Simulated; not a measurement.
Consider vertical energies of changing the electron count of ClH₆NSi₂, SMILES N[SiH]([SiH3])Cl (the DFT code, driven from Python).

`clh6nsi2.py`:
```python
import logging
import sys

import dft as az

logging.basicConfig(stream=sys.stdout, format="%(levelname)s:%(name)s:%(message)s")
log = logging.getLogger("dft_job")
log.setLevel(logging.INFO)


def total_energy(molecule, charge=0, unpaired=0):
    calc = molecule.calculation().basis(gaussian="def2-SVPD").correlation("mp2")
    if charge:
        calc = calc.charge(charge)
    if unpaired:
        calc = calc.spin("collinear", total=unpaired)
    return calc.run(threads=1, pin="off").report["free_energy_ev"]

GEOMETRY = """
N    -0.68680    1.59310   -0.36330
Si   -0.20230    0.04860   -0.69380
Si    0.55280   -1.11590    1.13020
Cl   -1.65780   -0.92350   -1.62410
H     0.06690    2.25340   -0.31120
H    -1.26260    1.98140   -1.18340
H     0.89060    0.22200   -1.70660
H     1.13750   -2.44010    0.73720
H    -0.47010   -1.29400    2.21490
H     1.71490   -0.37620    1.80300
"""


def main() -> None:
    molecule = az.Crystal.molecule()
    for line in GEOMETRY.strip().splitlines():
        symbol, *xyz = line.split()
        molecule = molecule.atom(symbol, [float(v) for v in xyz])

    parent = total_energy(molecule, 0, 0)
    cation = total_energy(molecule, 1, 1)
    log.info(f"E(N)   = {parent:.5f} eV")
    log.info(f"E(N-1) = {cation:.5f} eV  (1 unpaired)")
    log.info(f"vertical ionisation energy {cation - parent:.3f} eV")
    anion = total_energy(molecule, -1, 1)
    log.info(f"E(N+1) = {anion:.5f} eV  (1 unpaired)")
    log.info(f"vertical electron affinity {parent - anion:.3f} eV" + ("" if anion < parent else " (unbound in this basis)"))
    log.info(f"fundamental gap IP - EA = {cation + anion - 2 * parent:.3f} eV")


if __name__ == "__main__":
    main()
```

What does it cost to change the electron count at this fixed geometry?

At this unrelaxed geometry removing an electron costs 10.30 eV and an added one is unbound in this basis (by 1.40 eV).

What the script printed:

```console
$ python clh6nsi2.py
INFO:dft_job:E(N)   = -29811.25061 eV
INFO:dft_job:E(N-1) = -29800.95367 eV  (1 unpaired)
INFO:dft_job:vertical ionisation energy 10.297 eV
INFO:dft_job:E(N+1) = -29809.84892 eV  (1 unpaired)
INFO:dft_job:vertical electron affinity -1.402 eV (unbound in this basis)
INFO:dft_job:fundamental gap IP - EA = 11.699 eV
```

Reading the output:
- Total energies depend on the basis set; only differences at equal settings carry meaning.
- The geometry is a force-field or estimated start, not a minimum of this method, and the basis set is short of its limit. All parts are taken at fixed geometry, without zero-point energy. At an unrelaxed start these energies can be a whole eV from those at the minimum, and a small affinity can change sign.
- A negative electron affinity means that the anion is unbound here; its size hangs on the basis and tends to about zero as the basis grows, and so does its part in any gap built on it.
- Timing: 67 s on 1 thread of Arm Neoverse V2, with other jobs on the host, peak memory 0.56 GiB.
